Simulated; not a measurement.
This script for a single point in a Gaussian basis of GaH with the program's Python interface holds a mistake.

Script `energy_gah.py`:
```python
import json

import dft as az
import numpy as np

BASIS = "6-31G*"
XC = "b3lyp"

geometry_ang = [
    ("Ga", (0.0, 0.0, 0.0)),
]
system = az.Crystal.molecule()
for symbol, xyz in geometry_ang:
    system = system.atom(symbol, xyz)

model = system.calculation().basis(gaussian=BASIS).functional(XC).forces()
out = model.run(threads=1)
summary = out.report

print(f"E = {summary['free_energy_ev']:.6f} eV = {summary['free_energy_ev'] / 27.211386246:.7f} Ha")
print("converged:", summary["converged"], " doubts:", summary["published_state_doubts"] or "none")

field = summary["mean_field"]
print("<S^2> =", round(abs(field["state"]["spin_squared"]), 4), " relativity:", field["relativity"])
print("passes:", field["passes"])
if "symmetry" in field:
    print("occupied orbitals by irrep:", field["symmetry"]["occupied"])

symbols = [site.symbol for site in system.cartesian_sites]
forces = np.array(summary["forces_ev_ang"])
print("largest force", round(float(np.linalg.norm(forces, axis=1).max()), 4), "eV/A, rms", round(float(np.sqrt((forces ** 2).mean())), 4))

charges = summary["charge_distribution"]
print("dipole moment", round(4.803205 * float(np.linalg.norm(charges["dipole_moment_e_ang"])), 3), "D")
print("Mulliken:", [(s, round(q, 3)) for s, q in zip(symbols, charges["mulliken_charges_e"])])
with open("gah.json", "w") as handle:
    json.dump({k: summary[k] for k in ("free_energy_ev", "reference_energy_ev", "n_occupied", "n_virtual")}, handle, indent=1)
```

```console
$ python energy_gah.py
E = -52370.817025 eV = -1924.5920275 Ha
converged: True  doubts: none
<S^2> = 0.75  relativity: none
passes: {'evaluations': 33, 'products': 59}
occupied orbitals by irrep: [{'Ag': 6, 'B1g': 1, 'B1u': 2, 'B2g': 1, 'B2u': 3, 'B3g': 1, 'B3u': 2}, {'Ag': 6, 'B1g': 1, 'B1u': 2, 'B2g': 1, 'B2u': 2, 'B3g': 1, 'B3u': 2}]
largest force 0.0 eV/A, rms 0.0
dipole moment 0.0 D
Mulliken: [('Ga', -0.0)]
```

The script ran to its end, but the result can't be trusted. Why?

The fault: an atom is missing. The change:

```diff
--- before
+++ after
@@ -10,2 +10,3 @@
     ("Ga", (0.0, 0.0, 0.0)),
+    ("H", (0.0, 0.0, 1.525)),
 ]
```

After the fix:

```console
$ python energy_gah.py
E = -52387.183696 eV = -1925.1934915 Ha
converged: True  doubts: none
<S^2> = 0.0  relativity: none
passes: {'evaluations': 13, 'products': 10}
occupied orbitals by irrep: [{'A1': 9, 'A2': 1, 'B1': 3, 'B2': 3}, {'A1': 9, 'A2': 1, 'B1': 3, 'B2': 3}]
largest force 2.2244 eV/A, rms 1.2843
dipole moment 0.595 D
Mulliken: [('Ga', 0.033), ('H', -0.033)]
```

`gah.json`, as written:
```json
{
 "free_energy_ev": -52387.18369623336,
 "reference_energy_ev": -52387.18369623336,
 "n_occupied": [
  16,
  16
 ],
 "n_virtual": [
  21,
  21
 ]
}
```

Notes:
- Total energies depend on the basis set; only differences at equal settings carry meaning.
- The geometry is a force-field or estimated start, not a minimum of this method, and the basis set is short of its limit.
- b3lyp holds the VWN-RPA fit, as in Gaussian; the form of ORCA and Turbomole is b3lyp5.
- It ran for 1.2 s on 1 thread of Arm Neoverse V1 (shared host), peak memory 0.15 GiB.

(Lines on the test bed's own set-up are left out of the output.)
